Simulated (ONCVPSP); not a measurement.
# An ONCV potential for Br, from input to tests

Task: generate the file, and judge it by its errors in other configurations, its logarithmic derivatives, its ghosts and its cutoff.

The numbers are computed with ONCVPSP 4.0.1 (PBE, scalar-relativistic, spin-unpolarised reference atom).

## (1) Starting point

Typed settings, in words:

```
element                 : bromine (Br, Z = 35)
type                    : optimised norm-conserving Vanderbilt (ONCV)
frozen core             : [Ar]
valence charge          : 17
reference configuration : 3d10 4s2 4p5
partial waves           : 4s: rc 1.20 bohr, ncon 4, nbas 8, qcut 5.8 1/bohr, 1 projector; 4p: rc 1.75 bohr, ncon 5, nbas 8, qcut 5.3 1/bohr, 3 projectors, debl 2 Ha; 3d: rc 0.55 bohr, ncon 4, nbas 8, qcut 19.5 1/bohr, 2 projectors, debl 2.8 Ha
local potential         : polynomial inside 0.55 bohr (lpopt 5, dvloc0 0 Ha)
core correction         : Teter function fitted to the true core (icmod 2), fcfact 0.25
```

The outer shells as boxes (Hund's rule for the drawing; the calculation is spin-unpolarised):

```
[Ar] core
3d [↑↓][↑↓][↑↓][↑↓][↑↓]
4s [↑↓]
4p [↑↓][↑↓][↑ ]
```

## (2) Generation

Contents of Br.dat:

```
# ATOM AND REFERENCE CONFIGURATION
# atsym  z   nc   nv     iexc    psfile
  Br 35.00    5    3        4      upf
#
#   n    l    f
    1    0    2.00
    2    0    2.00
    2    1    6.00
    3    0    2.00
    3    1    6.00
    3    2   10.00
    4    0    2.00
    4    1    5.00
#
# PSEUDOPOTENTIAL AND OPTIMIZATION
# lmax
    2
#
#   l,   rc,      ep,       ncon, nbas, qcut
    0    1.20    0.00    4    8    5.80
    1    1.75    0.00    5    8    5.30
    2    0.55    0.00    4    8   19.50
#
# LOCAL POTENTIAL
# lloc, lpopt,  rc(5),   dvloc0
    4    5    0.55    0.00
#
# VANDERBILT-KLEINMAN-BYLANDER PROJECTORs
# l, nproj, debl
    0    1    2.00
    1    3    2.00
    2    2    2.80
#
# MODEL CORE CHARGE
# icmod, fcfact, rcfact
    2    0.25    0.95
#
# LOG DERIVATIVE ANALYSIS
# epsh1, epsh2, depsh
   -4.00    5.00    0.02
#
# OUTPUT GRID
# rlmax, drl
    6.00    0.01
#
# TEST CONFIGURATIONS
# ncnf
    4
# nvcnf
#   n    l    f
    3
    3    2   10.00
    4    0    2.00
    4    1    4.00
#
    3
    3    2   10.00
    4    0    2.00
    4    1    3.00
#
    3
    3    2   10.00
    4    0    2.00
    4    1    2.00
#
    3
    3    2   10.00
    4    0    2.00
    4    1    4.50
#
```

Run with:

```
$ oncvpsp.x < Br.dat > Br.out
```

Output in Br.out (without the consistency checks and plot data):

```text
ONCVPSP  (Optimized Norm-Conservinng Vanderbilt PSeudopotential)
scalar-relativistic version 4.0.1

#   n    l    f        energy (Ha)
    1    0    2.00    -4.8943222E+02
    2    0    2.00    -6.3690277E+01
    2    1    6.00    -5.6173473E+01
    3    0    2.00    -8.7490983E+00
    3    1    6.00    -6.3757134E+00
    3    2   10.00    -2.4518416E+00
    4    0    2.00    -7.3992800E-01
    4    1    5.00    -2.8883916E-01

Reference configufation results
  iterations    24
  all-electron total energy (Ha)   -2.60641272D+03

Begin loop to  construct optimized pseudo wave functions
and semi-local pseudopoentials for all angular momenta

Calculating optimized projector #   1

 for l=   0

    Fraction of norm inside rc  0.210823
    Optimizing pswf for qcut=   5.81 a_B^-1,  ecut=  16.87 Ha
    Residual kinetic energy error=  1.85D-03 Ha

    Energy error per electron        Cutoff
         Ha          eV             Ha
         0.01000     0.27211        9.03
         0.00100     0.02721       56.17
         0.00010     0.00272      119.25
         0.00001     0.00027      165.49

   Wellstate for l =  1  n =  6
     eigenvalue =   1.7112
     asymptotic potential =   2.2112
     half-point radius =  4.3013

   Wellstate for l =  1  n =  6
     eigenvalue =   3.7112
     asymptotic potential =   4.2112
     half-point radius =  2.9915

Calculating optimized projector #   1

 for l=   1

    Fraction of norm inside rc  0.389894
    Optimizing pswf for qcut=   5.30 a_B^-1,  ecut=  14.03 Ha
    Residual kinetic energy error=  4.79D-04 Ha

    Energy error per electron        Cutoff
         Ha          eV             Ha
         0.01000     0.27211        4.26
         0.00100     0.02721       12.50
         0.00010     0.00272       28.78
         0.00001     0.00027       56.53

Calculating optimized projector #   2

 for l=   1

    Fraction of norm inside rc  0.102459
    Optimizing pswf for qcut=   5.30 a_B^-1,  ecut=  14.03 Ha
    Residual kinetic energy error=  7.98D-04 Ha

    Energy error per electron        Cutoff
         Ha          eV             Ha
         0.01000     0.27211        5.80
         0.00100     0.02721       13.49
         0.00010     0.00272       46.22
         0.00001     0.00027       81.39

Calculating optimized projector #   3

 for l=   1

    Fraction of norm inside rc  0.123089
    Optimizing pswf for qcut=   5.30 a_B^-1,  ecut=  14.03 Ha
    Residual kinetic energy error=  7.16D-03 Ha

    Energy error per electron        Cutoff
         Ha          eV             Ha
         0.01000     0.27211       12.94
         0.00100     0.02721       47.59
         0.00010     0.00272       92.45
         0.00001     0.00027      107.41

   Wellstate for l =  2  n =  4
     eigenvalue =   0.3482
     asymptotic potential =   0.8482
     half-point radius =  4.6833

Calculating optimized projector #   1

 for l=   2

    Fraction of norm inside rc  0.527870
    Optimizing pswf for qcut=  19.53 a_B^-1,  ecut= 190.77 Ha
    Residual kinetic energy error=  1.19D-02 Ha

    Energy error per electron        Cutoff
         Ha          eV             Ha
         0.01000     0.27211      195.30
         0.00100     0.02721      693.12
         0.00010     0.00272      817.63
         0.00001     0.00027     1237.12

Calculating optimized projector #   2

 for l=   2

    Fraction of norm inside rc  0.016707
    Optimizing pswf for qcut=  19.53 a_B^-1,  ecut= 190.77 Ha
    Residual kinetic energy error=  5.53D-04 Ha

    Energy error per electron        Cutoff
         Ha          eV             Ha
         0.01000     0.27211      137.75
         0.00100     0.02721      181.41
         0.00010     0.00272      295.43
         0.00001     0.00027      866.66

Construct Vanderbilt / Kleinmman-Bylander projectors

B matrix Hermiticity error, ll=   1
   1   2   -1.2098E-04
   1   3   -2.8280E-04
   2   3   -1.1814E-04

  Orthonormal projector coefficients  7.4469E+01  1.0786E+01  9.5385E-01

B matrix Hermiticity error, ll=   2
   1   2    3.6726E-04

  Orthonormal projector coefficients -8.2802E+01 -1.9508E+01

Model core correction analysis
  based on d2Exc/dn_idn_j

d2excae - all-electron derivatives

   -4.098643D-02   -5.833208D-03   -3.229750D-03
   -5.833024D-03   -3.015719D-02   -2.413410D-02
   -3.229719D-03   -2.413425D-02   -2.359309D-02

d2excps - pseudofunction derivatives with no core correction

   -6.606954D-02   -6.116138D-03   -3.069711D-03
   -6.115917D-03   -3.119289D-02   -2.472246D-02
   -3.069712D-03   -2.472285D-02   -2.386165D-02

rms 2nd derivative error    8.374640E-03

amplitude prefactor, scale prefactor
    1.3564    1.6968

d2excps - pseudofunction derivatives with core correction

   -5.482926D-02   -5.345777D-03   -2.738527D-03
   -5.345544D-03   -3.056525D-02   -2.448103D-02
   -2.738490D-03   -2.448119D-02   -2.379478D-02

rms 2nd derivative error    4.631170E-03

Pseudoatom total energy -153.231153

Diagnostic tests using Vanderbilt-Kleinman-Bylander pseudopotentials
  1 or more projectors used as specified by nproj input data

   l    rcore       rmatch      e in        delta e   norm test  slope test

   0   1.2041301   1.2406901  -0.7399280   0.0000007   1.0000064   0.9999859

   1   1.7552791   1.8085732  -0.2888392  -0.0000013   1.0000438   1.0000709
   1   1.7552791   1.8085732   1.7111608   0.0000001   1.0002091   1.0002091
   1   1.7552791   1.8085732   3.7111608   0.0000700   1.0002053   1.0002053

   2   0.5532685   0.5700669  -2.4518416   0.0000401   1.0003559   1.0003234
   2   0.5532685   0.5700669   0.3481584  -0.0000936   1.0007737   1.0007737

 Testing for bound ghosts
   n   l    E NL Schr. Eq   E Basis Diag.   E Cutoff

       0                      -22.463920    128.01  WARNING - GHOST(-)
   1   0       -0.739927       -0.716071    128.01

   2   1       -0.288840       -0.282310    127.80

   3   2       -2.451801       -2.398016   1123.31

 Testing for highly-localized positive-energy ghosts
       l    <radius>/rc     E Basis Diag.   E Cutoff

       1        0.248256        2.897160    127.80  WARNING - GHOST(+)

       1        0.608473       58.409870    127.80  WARNING - GHOST(+)

       1        0.795801      126.437769    127.80  WARNING - GHOST(+)

Test configuration 0

   n   l     f        eae           eps        diff
   1   0  2.0000 -489.43222259
   2   0  2.0000  -63.69027665
   2   1  6.0000  -56.17347329
   3   0  2.0000   -8.74909825
   3   1  6.0000   -6.37571341
   3   2 10.0000   -2.45184156   -2.45180141    4.01D-05
   4   0  2.0000   -0.73992800   -0.73992733    6.68D-07
   4   1  5.0000   -0.28883916   -0.28884048   -1.33D-06

    Total energies and differences
      AE_ref= -2.60641272D+03  AE_tst= -2.60641272D+03  dif=  0.00D+00
      PS_ref= -1.53231153D+02  PS_tst= -1.53231153D+02  dif=  0.00D+00
      PSP excitation error=  0.00D+00

Test configuration 1

   n   l     f        eae           eps        diff
   1   0  2.0000 -489.85009186
   2   0  2.0000  -64.10483209
   2   1  6.0000  -56.58846601
   3   0  2.0000   -9.16127904
   3   1  6.0000   -6.78781641
   3   2 10.0000   -2.86339271   -2.86010283    3.29D-03
   4   0  2.0000   -1.11700682   -1.11683647    1.70D-04
   4   1  4.0000   -0.64203818   -0.64195921    7.90D-05

    Total energies and differences
      AE_ref= -2.60641272D+03  AE_tst= -2.60595137D+03  dif=  4.61D-01
      PS_ref= -1.53231153D+02  PS_tst= -1.52769745D+02  dif=  4.61D-01
      PSP excitation error= -5.40D-05

Test configuration 2

   n   l     f        eae           eps        diff
   1   0  2.0000 -490.33541981
   2   0  2.0000  -64.58373501
   2   1  6.0000  -57.06818863
   3   0  2.0000   -9.63552652
   3   1  6.0000   -7.26187731
   3   2 10.0000   -3.33636511   -3.32740448    8.96D-03
   4   0  2.0000   -1.53753508   -1.53699810    5.37D-04
   4   1  3.0000   -1.03727758   -1.03690281    3.75D-04

    Total energies and differences
      AE_ref= -2.60641272D+03  AE_tst= -2.60511493D+03  dif=  1.30D+00
      PS_ref= -1.53231153D+02  PS_tst= -1.51933368D+02  dif=  1.30D+00
      PSP excitation error=  6.56D-06

Test configuration 3

   n   l     f        eae           eps        diff
   1   0  2.0000 -490.87923066
   2   0  2.0000  -65.11756358
   2   1  6.0000  -57.60327114
   3   0  2.0000  -10.16203841
   3   1  6.0000   -7.78806765
   3   2 10.0000   -3.86086265   -3.84346836    1.74D-02
   4   0  2.0000   -1.99197313   -1.99079344    1.18D-03
   4   1  2.0000   -1.46583636   -1.46478523    1.05D-03

    Total energies and differences
      AE_ref= -2.60641272D+03  AE_tst= -2.60386608D+03  dif=  2.55D+00
      PS_ref= -1.53231153D+02  PS_tst= -1.50684984D+02  dif=  2.55D+00
      PSP excitation error=  4.71D-04

Test configuration 4

   n   l     f        eae           eps        diff
   1   0  2.0000 -489.63191892
   2   0  2.0000  -63.88867311
   2   1  6.0000  -56.37204422
   3   0  2.0000   -8.94656635
   3   1  6.0000   -6.57315451
   3   2 10.0000   -2.64906866   -2.64768452    1.38D-03
   4   0  2.0000   -0.92220411   -0.92213807    6.60D-05
   4   1  4.5000   -0.45943829   -0.45941750    2.08D-05

    Total energies and differences
      AE_ref= -2.60641272D+03  AE_tst= -2.60622623D+03  dif=  1.86D-01
      PS_ref= -1.53231153D+02  PS_tst= -1.53044629D+02  dif=  1.87D-01
      PSP excitation error= -2.94D-05
```

It took 3.5 s on 1 thread of Intel Xeon 6975P-C, shared host.

All-electron and pseudo partial waves u(r) = r·R(r), from the program's wave files:

```
r (bohr)    4s AE   4s PS    4p AE   4p PS
   0.088   0.1851  0.0091   0.2041  0.0034
   0.175   0.1823  0.0255   0.0735  0.0137
   0.262  -0.1482  0.0520  -0.1657  0.0318
   0.350  -0.3816  0.0883  -0.3116  0.0587
   0.438  -0.4211  0.1358  -0.3323  0.0944
   0.525  -0.3170  0.1978  -0.2636  0.1376
   0.612  -0.1376  0.2751  -0.1453  0.1877
   0.700   0.0687  0.3624  -0.0052  0.2444
   0.788   0.2678  0.4498   0.1362  0.3066
   0.875   0.4405  0.5333   0.2661  0.3724
   0.962   0.5826  0.6166   0.3810  0.4406
   1.050   0.6939  0.7005   0.4796  0.5091
   1.138   0.7746  0.7749   0.5605  0.5732
   1.225   0.8279  0.8279   0.6241  0.6288
   1.312   0.8586  0.8586   0.6727  0.6741
   1.400   0.8704  0.8704   0.7081  0.7085
   1.487   0.8667  0.8667   0.7313  0.7313
   1.575   0.8507  0.8507   0.7444  0.7444
   1.662   0.8256  0.8256   0.7488  0.7488
   1.750   0.7933  0.7933   0.7460  0.7459
   1.838   0.7563  0.7563   0.7372  0.7371
   1.925   0.7165  0.7165   0.7237  0.7237
   2.012   0.6751  0.6751   0.7067  0.7066
   2.100   0.6326  0.6326   0.6865  0.6865
   2.188   0.5902  0.5902   0.6641  0.6641
   2.275   0.5492  0.5492   0.6405  0.6405
```

Densities times 4π (e/bohr³); a dash where the program caps the true core:

```
r (bohr)  pseudo valence  true core  model core
   0.088           7.204          –       44.81
   0.262           143.9        260       37.69
   0.438           93.15       90.3        26.4
   0.612           35.81       36.4       15.32
   0.788           14.05      10.52       7.096
   0.962           6.429      2.739       2.562
   1.138           3.832     0.6711      0.6488
   1.312            2.78     0.1649     0.09834
   1.487           2.114    0.04021    0.004159
   1.662           1.593   0.009809    0.000513
   1.838           1.175   0.002391   0.0007656
   2.012          0.8545  0.0005963   8.741e-05
   2.188          0.6111  0.0001474   1.666e-05
```

## (3) Transferability, from the output's test configurations

Energies count from the reference configuration 3d10 4s2 4p5; the error is all-electron less pseudo.

```tsv
valence configuration	charge	ΔE all-electron (eV)	error AE − PS (meV)
3d10 4s2 4p4	+1	12.554	-1.5
3d10 4s2 4p3	+2	35.315	+0.2
3d10 4s2 4p2	+3	69.298	+13
3d10 4s2 4p4.5	+0.5	5.075	-0.8
```

## (4) Scattering by logarithmic derivatives

Taken from the files of the generation run. The phase is arctan(r·R′/R) of the radial function R, unwrapped, with energies in Ha. A pole is an energy at which the radial function vanishes at the test radius. The pseudo phase is shifted by a multiple of π to meet the all-electron one at the reference energy. Levels narrower than the energy grid can be missing from the poles. The last column is the largest difference on the grid between −0.5 and +0.5 Ha.

| channel | radius (bohr) | reference (Ha) | poles AE | poles PS | window around the reference with phases within 0.05 rad (Ha) | largest difference near zero (rad) |
| --- | --- | --- | --- | --- | --- | --- |
| s | 1.22 | -0.74 | none | 2.96 | below 0.9 | 0.028 |
| p | 1.78 | -0.29 | 1.76 | 1.76, 2.90 | below 2.9 | 0.000 |
| d | 0.56 | -2.45 | none | none | the whole range | 0.000 |

Phases (rad) along the scan:

```
E (Ha)    s AE    s PS    d AE    d PS
 -3.98   1.065   1.020  -0.770  -0.770
 -3.50   0.995   0.951  -0.848  -0.848
 -3.02   0.901   0.860  -0.919  -0.919
 -2.54   0.773   0.736  -0.982  -0.982
 -2.06   0.592   0.562  -1.039  -1.039
 -1.58   0.337   0.319  -1.090  -1.090
 -1.10   0.006   0.002  -1.137  -1.137
 -0.62  -0.351  -0.351  -1.179  -1.179
 -0.14  -0.657  -0.668  -1.216  -1.216
  0.34  -0.883  -0.911  -1.251  -1.251
  0.82  -1.043  -1.089  -1.283  -1.283
  1.30  -1.157  -1.224  -1.312  -1.312
  1.78  -1.242  -1.331  -1.338  -1.338
  2.26  -1.306  -1.426  -1.363  -1.363
  2.74  -1.356  -1.522  -1.386  -1.386
  3.22  -1.397  -1.641  -1.408  -1.408
  3.70  -1.431  -1.841  -1.428  -1.428
  4.18  -1.460  -2.377  -1.446  -1.446
  4.66  -1.486  -3.601  -1.464  -1.464
```

## (5) Convergence and ghost test

Read off the output, the cutoffs (Ha) at which the residual kinetic energy of the hardest occupied pseudo-wave falls to 1 and 0.1 mHa per electron: 693 Ha and 818 Ha.

The program's own ghost test: GHOST(-) flagged for s at -611.3 eV; GHOST(+) flagged for p at 78.8 eV, p at 1589.4 eV, p at 3440.5 eV.

Cutoff (Ha) at which the first wave of each channel reaches a given error (Ha per electron):

```
  error      s     p       d
1.0e-02    9.0   4.3   195.3
3.2e-03   11.6   9.9   428.4
1.0e-03   56.2  12.5   693.1
3.2e-04  106.3  15.1   764.8
1.0e-04  119.2  28.8   817.6
3.2e-05  129.7  50.0  1005.2
1.0e-05  165.5  56.5  1237.1
```

## (6) Results

```
                                                quantity                                                               value
  cutoffs for 1 and 0.1 mHa per electron, occupied waves                                                   693 Ha and 818 Ha
                                            bound ghosts                                                     s at -611.27 eV
                                          GHOST(+) flags  p at 79 eV, p at 1589 eV (1 near or above the test basis's cutoff)
                            largest test error (AE − PS)                                           +13 meV, for 3d10 4s2 4p2
largest phase difference near zero energy, channels read                                                           0.028 rad
 rms error of d²Exc/dn², without and with the model core                                                   8.37 and 4.63 mHa
```

A bound ghost (s) makes it unfit for use: electrons can fall into a state that the atom doesn't have. By total energies transferability is good: the largest error is 13 meV on 69.3 eV, for 3d10 4s2 4p2. Atomic tests can pass in spite of a ghost, since they solve only for the levels asked. The potential is very hard: the looser tolerance needs 693 Ha. At the looser tolerance the 3d wave is the slowest; 4s needs 56 Ha. Near zero energy the phases of the channels with partial waves agree within 0.028 rad. The program also flags highly localised states, GHOST(+) (p). All of this concerns the isolated atom, not yet a solid.
